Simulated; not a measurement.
# Ba3In: a trial structure relaxed, part 2 of 4

Where does Ba3In go from the start given, AlF3 type (R-3c, No. 167)?

DFT PBE, scalar-relativistic, plane waves, PAW. Earlier steps stand in the parts before.

## Step 3: A loose first relaxation

input.yaml

```yaml
crystal:
  lattice:
    - [3.7194967096, 2.1474524264, 6.2594808708]
    - [-3.7194967096, 2.1474524264, 6.2594808708]
    - [0.0, -4.294904853, 6.2594808708]
  atoms:
    - { symbol: Ba, position: [0.1775, 0.3225, 0.75] }
    - { symbol: Ba, position: [0.75, 0.1775, 0.3225] }
    - { symbol: Ba, position: [0.3225, 0.75, 0.1775] }
    - { symbol: Ba, position: [0.8225, 0.6775, 0.25] }
    - { symbol: Ba, position: [0.25, 0.8225, 0.6775] }
    - { symbol: Ba, position: [0.6775, 0.25, 0.8225] }
    - { symbol: In, position: [0.5, 0.5, 0.5] }
    - { symbol: In, position: [0.0, 0.0, 0.0] }
basis:
  ecutwfc: 420
kpoints:
  mp_grid: { grid: [3, 3, 3] }
hamiltonian:
  xc: pbe
scf:
  occupations: { method: gaussian, width: 0.1 }
  lower_state_search: "off"
output:
  forces: true
  stress: true
  eigenvalues: true
relax:
  adjacent_minimum: "off"
  f_tol: 0.04
  max_steps: 70
  cell: { stress_tol: 0.4 }
```

On the command line:

```sh
$ dft run input.yaml --threads 1 --pin off --max-ram 2560MiB --backend cpu --events-out ev --progress --plain --runs-dir out
```

Output:

```text
Warning: RAYON_NUM_THREADS=1 ignored (pool sized by the plan → 1); use --threads N
Engine: dft, x86_64-unknown-linux-gnu
Pseudopotentials: kind: paw
Pseudopotential: Ba, paw, valence charge 10, recommended cutoff 420 eV (normal), Ba.paw
Pseudopotential: In, paw, valence charge 13, recommended cutoff 420 eV (normal), In.paw
Functional definition: PBE
  parameter kappa = 0.804
  parameter beta = 0.06672455060314922
  exchange = pbe_x(kappa = kappa, mu = beta*pi^2/3)
  correlation = pbe_c(beta = beta)
Crystal: 8 atoms, lattice volume = 299.983 Å³
Basis set: ecut = 420 eV, 5901 PW (Γ), exchange–correlation on 108×108×108 points (8 copies of the dense FFT grid, shifted against one another)
Bands: 52, of which v1, the nominal top of the filled ones, is band 43 counted from 1 (42 counted from 0)
Symmetry: 12 space group operations
Space group: R-3c (ITA 167), of the structure as read, at distance tolerance 6.7e-5 Å
k-points: 6 of 27
Non-local potential: Ba, projectors of the file, l = 0: 3, l = 1: 2, l = 2: 2, l = 3: 2
Non-local potential: In, projectors of the file, l = 0: 2, l = 1: 2, l = 2: 2, l = 3: 2
PAW form: soft (Blöchl's): semilocal exchange-correlation on the pseudo side does not see the compensation charge
PAW one-centre angular grid: Ba, 194 points (default); XC on 64 Gauss nodes
PAW one-centre angular grid: In, 590 points (default); XC on 64 Gauss nodes
Initial density: superposition of atomic densities (neutral atoms: chi_scale 0, normalization atom), corrected by the library's trained network
Initial wavefunctions: pseudopotential atomic-orbital guess
Functional: x = pbe(κ = 0.804, μ = 0.2195149727645171), c = pbe(β = 0.06672455060314922)
SCF iter   1: F=—  HF=-46877.900682 eV  |F-HF|=—  |Δ(HF+E_count)|=         —  Δρ=4.06e-3  dr2=6.93e-2  ethr=1.77e-3  ⟨swp⟩=12.3  Hψ=1723  notcnv=0
preconditioner: auto → Kerker (q_TF=auto, 2.215 Å⁻¹)  [metal: Δε(μ)=0.072 eV  Ē_g=12.151 eV  σ=0.100 eV  W_gap=0.36  n_scr=58 (ndim 8)  ℏωp=18.4 eV  f_vac=0.000  D(μ)=12.64/eV (n_scr^D=112)]
SCF iter   2: F=—  HF=-46877.888520 eV  |F-HF|=—  |Δ(HF+E_count)|=   1.22e-2  Δρ=1.89e-3  dr2=1.60e-2  ethr=8.06e-5  ⟨swp⟩=2.0  Hψ=574  notcnv=0
SCF iter   3: F=—  HF=-46877.887982 eV  |F-HF|=—  |Δ(HF+E_count)|=   5.38e-4  Δρ=7.77e-4  dr2=3.14e-3  ethr=1.86e-5  ⟨swp⟩=2.7  Hψ=516  notcnv=0
SCF iter   4: F=—  HF=-46877.888216 eV  |F-HF|=—  |Δ(HF+E_count)|=   2.34e-4  Δρ=2.07e-4  dr2=3.63e-4  ethr=3.66e-6  ⟨swp⟩=2.2  Hψ=376  notcnv=0
SCF iter   5: F=—  HF=-46877.888225 eV  |F-HF|=—  |Δ(HF+E_count)|=   8.65e-6  Δρ=5.82e-5  dr2=1.72e-5  ethr=4.22e-7  ⟨swp⟩=2.0  Hψ=338  notcnv=0
SCF iter   6: F=—  HF=-46877.888169 eV  |F-HF|=—  |Δ(HF+E_count)|=   5.59e-5  Δρ=1.44e-5  dr2=1.23e-6  ethr=2.00e-8  ⟨swp⟩=2.0  Hψ=520  notcnv=0
SCF iter   7: F=-46877.888169 eV  HF=-46877.888169 eV  |F-HF|=1.86e-8  |Δ(HF+E_count)|=   1.93e-7  Δρ=4.09e-6  dr2=9.55e-8  ethr=1.16e-10  ⟨swp⟩=10.2  Hψ=1719  notcnv=0
SCF 1 converged in 7 iterations: F = -46877.888169 eV  dr2 = 9.55e-8
relax step   1: F+E_penalty+E_count = -46877.88816925 eV  Δ(F+E_penalty+E_count) = +0.000e0 eV  max|allowed force component| = 1.988e0 eV/Å  Δτ_max = 0.0000 Å  P = +26.033 GPa  Ω = 299.983 Å³  (7 SCF iters, dr2 threshold 1.00e-7 eV, accepted)
Crystal: 8 atoms, lattice volume = 345.322 Å³
Basis set: ecut = 420 eV, 6783 PW (Γ), exchange–correlation on 108×108×108 points (8 copies of the dense FFT grid, shifted against one another)
Initial density: handed on by an earlier stage of this run
Initial wavefunctions: those handed on with the density
iter 1 solved again at ethr=2.49e-4 eV; its pass at ethr=3.10e-3 eV (dr2=2.14e-1 eV) is discarded
SCF iter   1: F=—  HF=-46884.631480 eV  |F-HF|=—  |Δ(HF+E_count)|=         —  Δρ=6.16e-3  dr2=2.15e-1  ethr=2.49e-4  ⟨swp⟩=2.0  Hψ=2025  notcnv=0
preconditioner: auto → Kerker (q_TF=auto, 2.164 Å⁻¹)  [metal: Δε(μ)=0.040 eV  Ē_g=11.921 eV  σ=0.100 eV  W_gap=0.22  n_scr=58 (ndim 8)  ℏωp=17.2 eV  f_vac=0.000  D(μ)=14.12/eV (n_scr^D=118)]
SCF iter   2: F=—  HF=-46884.594658 eV  |F-HF|=—  |Δ(HF+E_count)|=   3.68e-2  Δρ=3.77e-3  dr2=9.89e-2  ethr=2.49e-4  ⟨swp⟩=1.2  Hψ=313  notcnv=0
SCF iter   3: F=—  HF=-46884.574765 eV  |F-HF|=—  |Δ(HF+E_count)|=   1.99e-2  Δρ=1.09e-3  dr2=4.96e-3  ethr=1.15e-4  ⟨swp⟩=2.0  Hψ=547  notcnv=0
SCF iter   4: F=—  HF=-46884.574533 eV  |F-HF|=—  |Δ(HF+E_count)|=   2.32e-4  Δρ=7.20e-4  dr2=2.21e-3  ethr=5.77e-6  ⟨swp⟩=2.2  Hψ=584  notcnv=0
SCF iter   5: F=—  HF=-46884.573841 eV  |F-HF|=—  |Δ(HF+E_count)|=   6.92e-4  Δρ=1.82e-4  dr2=2.20e-4  ethr=2.57e-6  ⟨swp⟩=2.0  Hψ=522  notcnv=0
SCF iter   6: F=—  HF=-46884.573725 eV  |F-HF|=—  |Δ(HF+E_count)|=   1.16e-4  Δρ=4.74e-5  dr2=2.41e-5  ethr=2.56e-7  ⟨swp⟩=2.0  Hψ=563  notcnv=0
SCF iter   7: F=—  HF=-46884.573723 eV  |F-HF|=—  |Δ(HF+E_count)|=   1.61e-6  Δρ=2.21e-5  dr2=2.48e-6  ethr=2.80e-8  ⟨swp⟩=2.0  Hψ=414  notcnv=0
SCF iter   8: F=-46884.573723 eV  HF=-46884.573723 eV  |F-HF|=2.02e-8  |Δ(HF+E_count)|=   2.86e-8  Δρ=6.28e-6  dr2=1.45e-7  ethr=9.30e-10  ⟨swp⟩=10.0  Hψ=1726  notcnv=0
SCF 2 converged in 8 iterations: F = -46884.573723 eV  dr2 = 1.45e-7
relax step   2: F+E_penalty+E_count = -46884.57372306 eV  Δ(F+E_penalty+E_count) = -6.686e0 eV  max|allowed force component| = 1.502e0 eV/Å  Δτ_max = 0.0900 Å  P = +15.377 GPa  Ω = 345.322 Å³  energy of the carried Pulay correction = -3.946e-3 eV  (8 SCF iters, dr2 threshold 8.00e-7 eV, accepted)
Crystal: 8 atoms, lattice volume = 394.141 Å³
Basis set: ecut = 420 eV, 7739 PW (Γ), exchange–correlation on 108×108×108 points (8 copies of the dense FFT grid, shifted against one another)
iter 1 solved again at ethr=5.15e-4 eV; its pass at ethr=3.10e-3 eV (dr2=4.43e-1 eV) is discarded
SCF iter   1: F=—  HF=-46889.587992 eV  |F-HF|=—  |Δ(HF+E_count)|=         —  Δρ=6.67e-3  dr2=4.42e-1  ethr=5.15e-4  ⟨swp⟩=1.0  Hψ=2226  notcnv=0
preconditioner: auto → Kerker (q_TF=auto, 2.117 Å⁻¹)  [metal: Δε(μ)=0.023 eV  Ē_g=11.684 eV  σ=0.100 eV  W_gap=0.13  n_scr=58 (ndim 8)  ℏωp=16.1 eV  f_vac=0.000  D(μ)=13.80/eV (n_scr^D=112)]
SCF iter   2: F=—  HF=-46889.533681 eV  |F-HF|=—  |Δ(HF+E_count)|=   5.43e-2  Δρ=4.09e-3  dr2=1.90e-1  ethr=5.14e-4  ⟨swp⟩=1.0  Hψ=312  notcnv=0
SCF iter   3: F=—  HF=-46889.511993 eV  |F-HF|=—  |Δ(HF+E_count)|=   2.17e-2  Δρ=1.37e-3  dr2=7.49e-3  ethr=2.21e-4  ⟨swp⟩=2.2  Hψ=589  notcnv=0
SCF iter   4: F=—  HF=-46889.511109 eV  |F-HF|=—  |Δ(HF+E_count)|=   8.84e-4  Δρ=7.05e-4  dr2=3.22e-3  ethr=8.71e-6  ⟨swp⟩=2.0  Hψ=579  notcnv=0
SCF iter   5: F=—  HF=-46889.510361 eV  |F-HF|=—  |Δ(HF+E_count)|=   7.49e-4  Δρ=2.48e-4  dr2=7.47e-4  ethr=3.75e-6  ⟨swp⟩=2.3  Hψ=592  notcnv=0
SCF iter   6: F=—  HF=-46889.510179 eV  |F-HF|=—  |Δ(HF+E_count)|=   1.81e-4  Δρ=1.25e-4  dr2=1.11e-4  ethr=8.69e-7  ⟨swp⟩=2.0  Hψ=412  notcnv=0
SCF iter   7: F=—  HF=-46889.510163 eV  |F-HF|=—  |Δ(HF+E_count)|=   1.58e-5  Δρ=1.48e-5  dr2=1.37e-6  ethr=1.29e-7  ⟨swp⟩=2.0  Hψ=540  notcnv=0
SCF iter   8: F=-46889.510163 eV  HF=-46889.510163 eV  |F-HF|=2.28e-8  |Δ(HF+E_count)|=   9.72e-8  Δρ=4.66e-6  dr2=1.52e-7  ethr=9.30e-10  ⟨swp⟩=11.5  Hψ=1894  notcnv=0
SCF 3 converged in 8 iterations: F = -46889.510163 eV  dr2 = 1.52e-7
relax step   3: F+E_penalty+E_count = -46889.51016339 eV  Δ(F+E_penalty+E_count) = -4.936e0 eV  max|allowed force component| = 1.111e0 eV/Å  Δτ_max = 0.1730 Å  P = +7.970 GPa  Ω = 394.141 Å³  energy of the carried Pulay correction = -7.624e-3 eV  (8 SCF iters, dr2 threshold 8.00e-7 eV, accepted)
[... from here on, the SCF cycles and remarks between the steps are left out ...]
relax step   4: F+E_penalty+E_count = -46892.09243192 eV  Δ(F+E_penalty+E_count) = -2.582e0 eV  max|allowed force component| = 7.365e-1 eV/Å  Δτ_max = 0.1948 Å  P = +3.654 GPa  Ω = 432.739 Å³  energy of the carried Pulay correction = -1.019e-2 eV  (9 SCF iters, dr2 threshold 8.00e-7 eV, accepted)
relax step   5: F+E_penalty+E_count = -46893.20040616 eV  Δ(F+E_penalty+E_count) = -1.108e0 eV  max|allowed force component| = 3.638e-1 eV/Å  Δτ_max = 0.1948 Å  P = +1.132 GPa  Ω = 457.462 Å³  energy of the carried Pulay correction = -1.170e-2 eV  (9 SCF iters, dr2 threshold 8.00e-7 eV, accepted)
relax step   6: F+E_penalty+E_count = -46893.47300542 eV  Δ(F+E_penalty+E_count) = -2.726e-1 eV  max|allowed force component| = 8.309e-3 eV/Å  Δτ_max = 0.1962 Å  P = -0.021 GPa  Ω = 461.989 Å³  energy of the carried Pulay correction = -1.197e-2 eV  (8 SCF iters, dr2 threshold 8.00e-7 eV, accepted)
relax step   7: F+E_penalty+E_count = -46893.56009833 eV  Δ(F+E_penalty+E_count) = -8.709e-2 eV  max|allowed force component| = 9.945e-3 eV/Å  Δτ_max = 0.0000 Å  P = +0.351 GPa  Ω = 461.989 Å³  stress off target by 4.28e-1 GPa  SCF on the basis re-selected at this cell (its energy is not comparable with the rows above)  (6 SCF iters)
relax step   8: F+E_penalty+E_count = -46893.57492912 eV  Δ(F+E_penalty+E_count) = -1.483e-2 eV  max|allowed force component| = 4.400e-3 eV/Å  Δτ_max = 0.0222 Å  P = +0.227 GPa  Ω = 469.788 Å³  energy of the carried Pulay correction = -2.565e-4 eV  (7 SCF iters, dr2 threshold 4.58e-7 eV, accepted)
relax step   9: F+E_penalty+E_count = -46893.58731309 eV  Δ(F+E_penalty+E_count) = -1.238e-2 eV  max|allowed force component| = 4.292e-3 eV/Å  Δτ_max = 0.0230 Å  P = -0.023 GPa  Ω = 483.359 Å³  energy of the carried Pulay correction = -7.083e-4 eV  (9 SCF iters, accepted)
relax step  10: F+E_penalty+E_count = -46893.59084499 eV  Δ(F+E_penalty+E_count) = -3.532e-3 eV  max|allowed force component| = 3.367e-3 eV/Å  Δτ_max = 0.0081 Å  P = -0.060 GPa  Ω = 486.565 Å³  energy of the carried Pulay correction = -8.163e-4 eV  (8 SCF iters, accepted)
relax step  11: F+E_penalty+E_count = -46893.60416053 eV  Δ(F+E_penalty+E_count) = -1.332e-2 eV  max|allowed force component| = 7.894e-4 eV/Å  Δτ_max = 0.0265 Å  P = -0.119 GPa  Ω = 495.007 Å³  energy of the carried Pulay correction = -1.104e-3 eV  (9 SCF iters, accepted)
Basis set: ecut = 420 eV, 9741 PW (Γ), exchange–correlation on 128×128×128 points (8 copies of the dense FFT grid, shifted against one another)
iter 1 solved again at ethr=1.14e-6 eV; its pass at ethr=3.10e-3 eV (dr2=9.79e-4 eV) is discarded
SCF iter   1: F=—  HF=-46893.604875 eV  |F-HF|=—  |Δ(HF+E_count)|=         —  Δρ=3.77e-5  dr2=1.28e-6  ethr=1.14e-6  ⟨swp⟩=4.8  Hψ=2519  notcnv=0
eigensolver tolerance schedule: the retry pair's looser diagonalisation over-reported the residual by 764.52 of it (diagonalisation noise at 0.39 of the residual, at the tolerance the schedule requests for it); recorded, not acted on — ethr = c·dr2/N_el stays at c = 1.0e-1
preconditioner: auto → Kerker (q_TF=auto, 2.038 Å⁻¹)  [metal: Δε(μ)=0.043 eV  Ē_g=2.264 eV  σ=0.100 eV  W_gap=0.23  n_scr=64 (ndim 8)  ℏωp=7.1 eV  f_vac=0.000  D(μ)=16.89/eV (n_scr^D=120)]
SCF iter   2: F=—  HF=-46893.605084 eV  |F-HF|=—  |Δ(HF+E_count)|=   2.09e-4  Δρ=1.79e-5  dr2=2.82e-7  ethr=1.49e-9  ⟨swp⟩=3.3  Hψ=608  notcnv=0
SCF iter   3: F=—  HF=-46893.605086 eV  |F-HF|=—  |Δ(HF+E_count)|=   1.38e-6  Δρ=4.65e-6  dr2=2.45e-8  ethr=3.28e-10  ⟨swp⟩=2.0  Hψ=537  notcnv=0
SCF iter   4: F=-46893.605086 eV  HF=-46893.605086 eV  |F-HF|=5.09e-10  |Δ(HF+E_count)|=   8.29e-8  Δρ=4.64e-7  dr2=1.51e-9  ethr=5.95e-12  ⟨swp⟩=8.7  Hψ=1444  notcnv=0
SCF 12 converged in 4 iterations: F = -46893.605086 eV  dr2 = 1.51e-9
relax step  12: F+E_penalty+E_count = -46893.60508566 eV  Δ(F+E_penalty+E_count) = -9.251e-4 eV  max|allowed force component| = 7.951e-4 eV/Å  Δτ_max = 0.0000 Å  P = -0.119 GPa  Ω = 495.007 Å³  stress off target by 1.68e-1 GPa  SCF on the basis re-selected at this cell (its energy is not comparable with the rows above)  (4 SCF iters)
basis re-selected at this cell: Δ(F+E_penalty+E_count) = -9.251e-4 eV, ΔP = -0.001 GPa vs the last step (what re-selecting the basis moved, of the pressure what is left beyond the Pulay correction that the steps carried, after the strain that the cell walked since its last selection, with what the two solves' SCF thresholds leave and, on support functions, any second-order correction that the steps lacked; it is no measure of the basis error at this ecutwfc). The dense FFT grid was sized anew with the basis: this SCF ran on 64×64×64 points, the steps before it on 60×60×60, so part of this shift can come from that change (see relax.cell in the input reference). This SCF's stress stands 1.68e-1 GPa from its target on what of the cell is left free (relax.cell.stress_tol is 4.00e-1 GPa) and its largest allowed force component is 7.95e-4 eV/Å (relax.f_tol is 4.00e-2 eV/Å): within both
SCF converged after 4 iterations
Free energy (F): -46893.605086 eV
Harris-Foulkes:  -46893.605086 eV  (|F-HF|=5.09e-10)
Internal energy: -46893.520655 eV  (E = F + TS)
E sigma→0 (E₀):  -46893.562870 eV
Entropy (-TS):   -0.084431 eV (-10.554 meV/atom)
Fermi energy:    5.250345 eV
--- Per-component energies (eV) ---
  E_band       = -718.848530
  E_kinetic    = 1481.902971
  E_local      = -6064.764054  (includes V_loc(G=0)·N_el)
  E_nonlocal   = 1071.459280
  E_hartree    = 2302.796963
  E_xc         = -1431.005535
  E_vxc        = -1001.148392  (∫ρ·V_xc dr)
  E_paw        = -39658.282305  (= ΣΔE_a)
  E_vpaw       = -811.893370  (= ΣTr[D̂ρ^β])
  E_aug_tail   = 0.000041  (compensation charges beyond the density's cutoff)
  E_ewald      = -4595.628015
  E_smearing   = -0.084431  (= −TS)
  E_closure    = 0.000000  (closes the sum)
  Σ components = -46893.605086   (vs F -46893.605086, Δ=0.00e0)
--- Forces (eV/Å), atoms counted from 1 ---
  atom   1  Ba     0.00079512     0.00000000     0.00000000
  atom   2  Ba    -0.00039756     0.00068859     0.00000000
  atom   3  Ba    -0.00039756    -0.00068859    -0.00000000
  atom   4  Ba    -0.00079512    -0.00000000     0.00000000
  atom   5  Ba     0.00039756    -0.00068859    -0.00000000
  atom   6  Ba     0.00039756     0.00068859     0.00000000
  atom   7  In     0.00000000     0.00000000     0.00000000
  atom   8  In     0.00000000     0.00000000     0.00000000
  max |Σ_I F_I| component: 2.28e-18 eV/Å
--- Stress (GPa, compression-positive) ---
       -0.168262       0.000000       0.000000
        0.000000      -0.168262      -0.000000
        0.000000      -0.000000      -0.021653
  P = ⅓ Tr σ = -0.1194 GPa (-1.194 kbar)
--- Band table (eV; the first three rows and the last of 6) ---
  k-point 0: bands = ["-23.7551", "-23.7407", "-23.7405", "-23.7405", "-23.7394", "-23.7394", "-9.1562", "-9.1562", "-9.1148", "-9.0905", "-9.0905", "-8.9940", "-8.9940", "-8.9862", "-8.9653", "-8.9636", "-8.9636", "-8.9542", "-8.9396", "-8.9284", "-8.9284", "-8.8288", "-8.8236", "-8.8236", "-8.8181", "-8.8181", "-8.8168", "-8.7992", "-8.7990", "-8.7990", "-8.7001", "-8.7001", "-8.5017", "-8.5017", "0.0438", "0.7416", "3.8015", "3.8718", "4.2578", "4.2578", "5.0410", "5.0795", "5.0795", "5.3255", "5.3305", "5.3305", "5.7528", "5.7773", "6.0358", "6.0358", "6.4998", "6.4998"]
  k-point 1: bands = ["-23.7514", "-23.7442", "-23.7410", "-23.7403", "-23.7398", "-23.7391", "-9.1328", "-9.1289", "-9.1011", "-9.0830", "-9.0827", "-9.0523", "-9.0450", "-8.9996", "-8.9679", "-8.9633", "-8.9471", "-8.9362", "-8.9333", "-8.9089", "-8.9084", "-8.8882", "-8.8857", "-8.8722", "-8.8132", "-8.8016", "-8.7948", "-8.7921", "-8.7731", "-8.7729", "-8.6548", "-8.6349", "-8.5425", "-8.5422", "0.2347", "0.5760", "3.6463", "4.1082", "4.2093", "4.4789", "4.5163", "4.8497", "5.2023", "5.2860", "5.4669", "5.5819", "5.6920", "5.7095", "6.0428", "6.0605", "6.3210", "6.4268"]
  k-point 2: bands = ["-23.7503", "-23.7425", "-23.7420", "-23.7418", "-23.7404", "-23.7386", "-9.1551", "-9.1195", "-9.1143", "-9.0905", "-9.0644", "-9.0367", "-9.0132", "-8.9995", "-8.9717", "-8.9700", "-8.9586", "-8.9539", "-8.9274", "-8.9142", "-8.8935", "-8.8890", "-8.8532", "-8.8389", "-8.8206", "-8.8181", "-8.8002", "-8.7936", "-8.7856", "-8.7757", "-8.7104", "-8.5998", "-8.5930", "-8.5000", "0.2538", "0.5870", "3.5285", "4.0340", "4.0647", "4.7054", "4.7593", "4.9947", "5.0231", "5.2166", "5.4683", "5.5649", "5.6636", "5.8416", "5.8685", "5.8927", "6.3832", "6.4949"]
  k-point 5: bands = ["-23.7468", "-23.7452", "-23.7439", "-23.7421", "-23.7391", "-23.7385", "-9.1417", "-9.1365", "-9.0943", "-9.0720", "-9.0491", "-9.0248", "-9.0225", "-9.0170", "-8.9841", "-8.9728", "-8.9644", "-8.9482", "-8.9439", "-8.9289", "-8.9084", "-8.8961", "-8.8664", "-8.8551", "-8.8080", "-8.8046", "-8.7887", "-8.7842", "-8.7800", "-8.7792", "-8.6531", "-8.6388", "-8.5533", "-8.5464", "0.4170", "0.4284", "3.6656", "3.8857", "4.0051", "4.4848", "4.8247", "5.0795", "5.2593", "5.3599", "5.4801", "5.5738", "5.6618", "5.7579", "5.7953", "5.9182", "6.2016", "6.2752"]
--- Relaxed structure (10 steps of the walk, 10 accepted, 2 SCFs on fresh bases) ---
  F+E_penalty+E_count = -46893.60508566 eV   max|allowed force component| = 7.951e-4 eV/Å   (the final SCF, on the basis selected at the relaxed cell)
  cell:  # Å, volume = 495.0072 Å³
    - [4.28184032803327, 2.4721216659754988, 7.793992492838701]
    - [-4.28184032803327, 2.4721216659754988, 7.793992492838701]
    - [1.7175386497989423e-33, -4.944243332075513, 7.793992492799207]
  atoms:
    - { symbol: Ba, position: [0.07412388755824129, 0.4258761124417587, 0.75] }
    - { symbol: Ba, position: [0.7499999999999999, 0.0741238875582414, 0.42587611244175866] }
    - { symbol: Ba, position: [0.4258761124417586, 0.7499999999999998, 0.07412388755824123] }
    - { symbol: Ba, position: [0.9258761124417586, 0.5741238875582412, 0.2499999999999999] }
    - { symbol: Ba, position: [0.25, 0.9258761124417585, 0.5741238875582412] }
    - { symbol: Ba, position: [0.5741238875582412, 0.2500000000000001, 0.9258761124417586] }
    - { symbol: In, position: [0.4999999999999999, 0.4999999999999999, 0.49999999999999994] }
    - { symbol: In, position: [1.1679408463687343e-18, -3.7696481235569237e-19, -7.90976034023049e-19] }
```

Run time: 75 s. Hardware: 1 thread of Intel Xeon 6975P-C (Granite Rapids), shared host; peak memory 0.74 GiB.

The steps of the relaxation:

| step | energy from step 1 (eV/cell) | largest force component (eV/Å) | pressure (GPa) | volume (Å³) |
| --- | --- | --- | --- | --- |
| 1 | 0.0000 | 1.9881 | 26.03 | 299.98 |
| 2 | -6.6856 | 1.5024 | 15.38 | 345.32 |
| 3 | -11.6220 | 1.1107 | 7.97 | 394.14 |
| 4 | -14.2043 | 0.7365 | 3.65 | 432.74 |
| 5 | -15.3122 | 0.3638 | 1.13 | 457.46 |
| 6 | -15.5848 | 0.0083 | -0.02 | 461.99 |
| 7 | -15.6719 | 0.0099 | 0.35 | 461.99 |
| 8 | -15.6868 | 0.0044 | 0.23 | 469.79 |
| 9 | -15.6991 | 0.0043 | -0.02 | 483.36 |
| 10 | -15.7027 | 0.0034 | -0.06 | 486.56 |
| 11 | -15.7160 | 0.0008 | -0.12 | 495.01 |
| 12 | -15.7169 | 0.0008 | -0.12 | 495.01 |

Step 1 is the start. Steps 7, 12 each repeat the geometry before them on a plane-wave basis chosen anew, so the energy can jump there without any move.

Lengths and angles in the start's conventional setting:

|  | before | after | change |
| --- | --- | --- | --- |
| a (Å) | 7.439 | 8.564 | +15.1 % |
| b (Å) | 7.439 | 8.564 | +15.1 % |
| c (Å) | 18.778 | 23.382 | +24.5 % |
| volume (Å³/atom) | 37.50 | 61.88 | +65.0 % |
| shortest distance (Å) | 2.711 | 3.489 | +28.7 % |
| space group (0.01 Å) | R-3c | R-3c | same |

Forces and stress were held to the start's 12 operations: a distortion of lower symmetry was not tested.

(Part 2 of 4 ends here.)
